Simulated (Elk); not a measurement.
# Ru: core-level binding energies, part 3 of 4

Aim: binding energies of core electrons in Ru: take charge out of one atom's core in a cell of 2 atoms, put it among the valence electrons, and compare total energies and eigenvalues. Runs with the next element on that site test the Z+1 picture of a screened hole. The runs shown use Elk. Its runs: the reference run (Elk); hole of 1 electron in 3d5/2 of atom 1 (Ru) (Elk); hole of 0.5 electron in 3d5/2 of atom 1 (Ru) (Elk); atom 1 (Ru) replaced by Rh (Elk).

Elk 11.2.3 with local patches; atomic units in Elk's input and logs; a cell built from a prototype (hcp type), not taken from measurement.

### 4 Hole of 0.5 electron in 3d5/2 of atom 1 (Ru), Elk

Contents of elk.in:

```
tasks
  0

xctype
  22

rgkmax
  7.0

gmaxvr
  12.0

lmaxapw
  8

lmaxo
  6

lmaxi
  3

nrmtscf
  1.5

nempty
  5

epspot
  1e-06

epsengy
  1e-05

maxscl
  120

lradstp
  4

swidth
  0.003

sppath
  './'

avec
  5.09742215999 0.00000000000 0.00000000000
  -2.54871108000 4.41449708436 0.00000000000
  0.00000000000 0.00000000000 8.25782389917

atoms
  2
  'Ru_h1.in'
  1
  0.333333333000 0.666666667000 0.250000000000   0.000 0.000 0.000
  'Ru.in'
  1
  0.666666667000 0.333333333000 0.750000000000   0.000 0.000 0.000

ngridk
  11 11 6
```

Contents of Ru_h1.in:

```
 'Ru_h1'    : spsymb
 'ruthenium'                                : spname
  -44.0000    : spzn
   184239.3393                              : spmass
  0.301511E-06    2.4000    45.0592    600    : rminsp, rmt, rmaxsp, nrmt
  15                                        : nstsp
   1   0   1   2.00000  T    : nsp, lsp, ksp, occsp, spcore
   2   0   1   2.00000  T
   2   1   1   2.00000  T
   2   1   2   4.00000  T
   3   0   1   2.00000  T
   3   1   1   2.00000  T
   3   1   2   4.00000  T
   3   2   2   4.00000  T
   3   2   3   5.50000  T
   4   0   1   2.00000  F
   4   1   1   2.00000  F
   4   1   2   4.00000  F
   4   2   2   4.00000  F
   4   2   3   3.50000  F
   5   0   1   1.00000  F
   1                                        : apword
    0.1500   0  F                           : apwe0, apwdm, apwve
   0                                        : nlx
   6                                        : nlorb
   0   2                                    : lorbl, lorbord
    0.1500   0  F                           : lorbe0, lorbdm, lorbve
    0.1500   1  F
   1   2                                    : lorbl, lorbord
    0.1500   0  F                           : lorbe0, lorbdm, lorbve
    0.1500   1  F
   2   2                                    : lorbl, lorbord
    0.1500   0  F                           : lorbe0, lorbdm, lorbve
    0.1500   1  F
   0   2                                    : lorbl, lorbord
    0.1500   0  F                           : lorbe0, lorbdm, lorbve
   -2.8048   0  T
   1   2                                    : lorbl, lorbord
    0.1500   0  F                           : lorbe0, lorbdm, lorbve
   -1.6670   0  T
   2   2                                    : lorbl, lorbord
    0.1500   0  F                           : lorbe0, lorbdm, lorbve
   -0.1922   0  T
```

Contents of Ru.in:

```
 'Ru'                                       : spsymb
 'ruthenium'                                : spname
  -44.0000                                  : spzn
   184239.3393                              : spmass
  0.301511E-06    2.4000    45.0592    600    : rminsp, rmt, rmaxsp, nrmt
  15                                        : nstsp
   1   0   1   2.00000  T                   : nsp, lsp, ksp, occsp, spcore
   2   0   1   2.00000  T
   2   1   1   2.00000  T
   2   1   2   4.00000  T
   3   0   1   2.00000  T
   3   1   1   2.00000  T
   3   1   2   4.00000  T
   3   2   2   4.00000  T
   3   2   3   6.00000  T
   4   0   1   2.00000  F
   4   1   1   2.00000  F
   4   1   2   4.00000  F
   4   2   2   4.00000  F
   4   2   3   3.00000  F
   5   0   1   1.00000  F
   1                                        : apword
    0.1500   0  F                           : apwe0, apwdm, apwve
   0                                        : nlx
   6                                        : nlorb
   0   2                                    : lorbl, lorbord
    0.1500   0  F                           : lorbe0, lorbdm, lorbve
    0.1500   1  F
   1   2                                    : lorbl, lorbord
    0.1500   0  F                           : lorbe0, lorbdm, lorbve
    0.1500   1  F
   2   2                                    : lorbl, lorbord
    0.1500   0  F                           : lorbe0, lorbdm, lorbve
    0.1500   1  F
   0   2                                    : lorbl, lorbord
    0.1500   0  F                           : lorbe0, lorbdm, lorbve
   -2.8048   0  T
   1   2                                    : lorbl, lorbord
    0.1500   0  F                           : lorbe0, lorbdm, lorbve
   -1.6670   0  T
   2   2                                    : lorbl, lorbord
    0.1500   0  F                           : lorbe0, lorbdm, lorbve
   -0.1922   0  T
```

Launch:

```console
$ OMP_NUM_THREADS=1 elk
```

On the terminal:

```text
┌─────────────────────────────────┐
│ Elk code version 11.2.3 started │
└─────────────────────────────────┘

Info(readinput): the functional depends on the density's gradient
 twice the muffin-tin radial points are taken where nrmtscf is not given

┌──────────────────┐
│ Current task : 0 │
└──────────────────┘

Info(findsymcrys): atomic basis shift (lattice) :
  0.6666666670      0.3333333330      0.7500000000
See GEOMETRY.OUT for new atomic positions

┌──────────────────┐
│ Elk code stopped │
└──────────────────┘
```

INFO.OUT:

```text
[... 93 lines as in the session's run before ...]
Total core charge       :    55.50000000
Total valence charge    :    32.50000000
[... 27 lines as in the session's run before ...]
┌──────────────────────────────┐
│ Self-consistent loop started │
└──────────────────────────────┘

┌─────────────────┐
│ Loop number : 1 │
└─────────────────┘

Energies :
 Fermi                       :     0.31614397815427
 sum of occupied eigenvalues :     -5410.1325954703
 electron kinetic            :      9408.9346540222
 core electron kinetic       :      9148.7300729445
 Coulomb                     :     -18201.855962575
 Coulomb potential           :     -14483.155508423
 nuclear-nuclear             :     -1234.5248602236
 electron-nuclear            :     -19492.783260605
 Hartree                     :      2525.4521582531
 Madelung                    :     -10960.278208364
 xc potential                :     -335.91174106999
 exchange                    :     -256.51916192816
 correlation                 :     -5.2866117307988
 electron entropic           :    -0.10152532798290E-02
 total energy                :     -9054.7280974651

Density of states at Fermi energy :    33.63897812
 (states/Hartree/unit cell)

Estimated indirect band gap :   0.1036559568E-02
 from k-point 68 to k-point 65
Estimated direct band gap   :   0.7889552985E-02
 at k-point 71

Charges :
 core                        :    55.50000000
 valence                     :    32.50000000
 interstitial                :    3.564027725
 muffin-tins (core leakage)
  species : 1 (Ru_h1)
   atom 1                    :    42.25656956     ( -0.9602735744E-06)
  species : 2 (Ru)
   atom 1                    :    42.17940272     ( -0.9069399631E-06)
 total in muffin-tins        :    84.43597227
 total calculated charge     :    87.99786283
 total charge                :    88.00000000
 error                       :   0.2137174401E-02

┌─────────────────┐
│ Loop number : 2 │
└─────────────────┘

Energies :
 Fermi                       :     0.31677367903392
 sum of occupied eigenvalues :     -5410.1975534126
 electron kinetic            :      9409.1517388588
 core electron kinetic       :      9148.8467013183
 Coulomb                     :     -18202.095869555
 Coulomb potential           :     -14483.045945053
 nuclear-nuclear             :     -1234.5248602236
 electron-nuclear            :     -19493.386004746
 Hartree                     :      2525.8149954143
 Madelung                    :     -10960.572897029
 xc potential                :     -336.30334721888
 exchange                    :     -256.53417206376
 correlation                 :     -5.2866116210549
 electron entropic           :    -0.10205462698238E-02
 total energy                :     -9054.7659349274

Density of states at Fermi energy :    33.83216583
 (states/Hartree/unit cell)

Estimated indirect band gap :   0.9969211559E-03
 from k-point 68 to k-point 65
Estimated direct band gap   :   0.7875082353E-02
 at k-point 71

Charges :
 core                        :    55.50000000
 valence                     :    32.50000000
 interstitial                :    3.555613684
 muffin-tins (core leakage)
  species : 1 (Ru_h1)
   atom 1                    :    42.26298784     ( -0.9605665738E-06)
  species : 2 (Ru)
   atom 1                    :    42.18139848     ( -0.9073836367E-06)
 total in muffin-tins        :    84.44438632
 total calculated charge     :    87.99786094
 total charge                :    88.00000000
 error                       :   0.2139061603E-02

RMS change in Kohn-Sham potential (target) :   0.1567036405     (  0.1000000000E-05)
Absolute change in total energy (target)   :   0.3783746228E-01 (  0.1000000000E-04)

[... loops left out ...]

┌──────────────────┐
│ Loop number : 17 │
└──────────────────┘

Energies :
 Fermi                       :     0.44766828823298
 sum of occupied eigenvalues :     -5402.2788532531
 electron kinetic            :      9419.4876669867
 core electron kinetic       :      9149.2395422333
 Coulomb                     :     -18211.119334516
 Coulomb potential           :     -14476.885375846
 nuclear-nuclear             :     -1234.5248602236
 electron-nuclear            :     -19518.303253385
 Hartree                     :      2541.7087790935
 Madelung                    :     -10972.676646593
 xc potential                :     -344.88114439378
 exchange                    :     -257.18548661708
 correlation                 :     -5.2861590195439
 electron entropic           :    -0.12987183779394E-02
 total energy                :     -9054.1046118838

Density of states at Fermi energy :    42.92385541
 (states/Hartree/unit cell)

Estimated indirect band gap :   0.4800053897E-03
 from k-point 51 to k-point 20
Estimated direct band gap   :   0.9889748228E-02
 at k-point 85

Charges :
 core                        :    55.50000000
 valence                     :    32.50000000
 interstitial                :    3.153631223
 muffin-tins (core leakage)
  species : 1 (Ru_h1)
   atom 1                    :    42.47170322     ( -0.9699592063E-06)
  species : 2 (Ru)
   atom 1                    :    42.37466556     ( -0.9224978932E-06)
 total in muffin-tins        :    84.84636878
 total calculated charge     :    87.99781319
 total charge                :    88.00000000
 error                       :   0.2186808037E-02

RMS change in Kohn-Sham potential (target) :   0.3522445608E-07 (  0.1000000000E-05)
Absolute change in total energy (target)   :   0.6441367077E-05 (  0.1000000000E-04)

Convergence targets achieved

┌──────────────────┐
│ Loop number : 18 │
└──────────────────┘

Energies :
 Fermi                       :     0.44766830658762
 sum of occupied eigenvalues :     -5402.2788522130
 electron kinetic            :      9419.4876683015
 core electron kinetic       :      9149.2395426423
 Coulomb                     :     -18211.119334680
 Coulomb potential           :     -14476.885376468
 nuclear-nuclear             :     -1234.5248602236
 electron-nuclear            :     -19518.303253472
 Hartree                     :      2541.7087790161
 Madelung                    :     -10972.676646446
 xc potential                :     -344.88114404667
 exchange                    :     -257.18548661260
 correlation                 :     -5.2861590180251
 electron entropic           :    -0.12987183774945E-02
 total energy                :     -9054.1046107274

Density of states at Fermi energy :    42.92385493
 (states/Hartree/unit cell)

Estimated indirect band gap :   0.4800061508E-03
 from k-point 51 to k-point 20
Estimated direct band gap   :   0.9889747908E-02
 at k-point 85

Charges :
 core                        :    55.50000000
 valence                     :    32.50000000
 interstitial                :    3.153631182
 muffin-tins (core leakage)
  species : 1 (Ru_h1)
   atom 1                    :    42.47170320     ( -0.9699574548E-06)
  species : 2 (Ru)
   atom 1                    :    42.37466561     ( -0.9225000106E-06)
 total in muffin-tins        :    84.84636882
 total calculated charge     :    87.99781319
 total charge                :    88.00000000
 error                       :   0.2186807624E-02

┌──────────────────────────────┐
│ Self-consistent loop stopped │
└──────────────────────────────┘

Wrote STATE.OUT
```

EVALCORE.OUT:

```text
Species :    1 (Ru_h1), atom :    1
 n =  1, l =  0, k =  1 :   -805.2483233
 n =  2, l =  0, k =  1 :   -115.7477040
 n =  2, l =  1, k =  1 :   -106.9694680
 n =  2, l =  1, k =  2 :   -102.1623580
 n =  3, l =  0, k =  1 :   -20.17615773
 n =  3, l =  1, k =  1 :   -16.77675051
 n =  3, l =  1, k =  2 :   -15.95197588
 n =  3, l =  2, k =  2 :   -9.947291903
 n =  3, l =  2, k =  3 :   -9.785546484

Species :    2 (Ru), atom :    1
 n =  1, l =  0, k =  1 :   -804.7391199
 n =  2, l =  0, k =  1 :   -115.2155275
 n =  2, l =  1, k =  1 :   -106.4364316
 n =  2, l =  1, k =  2 :   -101.6294652
 n =  3, l =  0, k =  1 :   -19.81952706
 n =  3, l =  1, k =  1 :   -16.41444296
 n =  3, l =  1, k =  2 :   -15.59846337
 n =  3, l =  2, k =  2 :   -9.567032319
 n =  3, l =  2, k =  3 :   -9.407952439
```

Run time: 25 s. Hardware: 1 thread of Arm Neoverse V2, shared host; peak memory 0.05 GiB.

In short: no gap.

(Continued in part 4 of 4.)
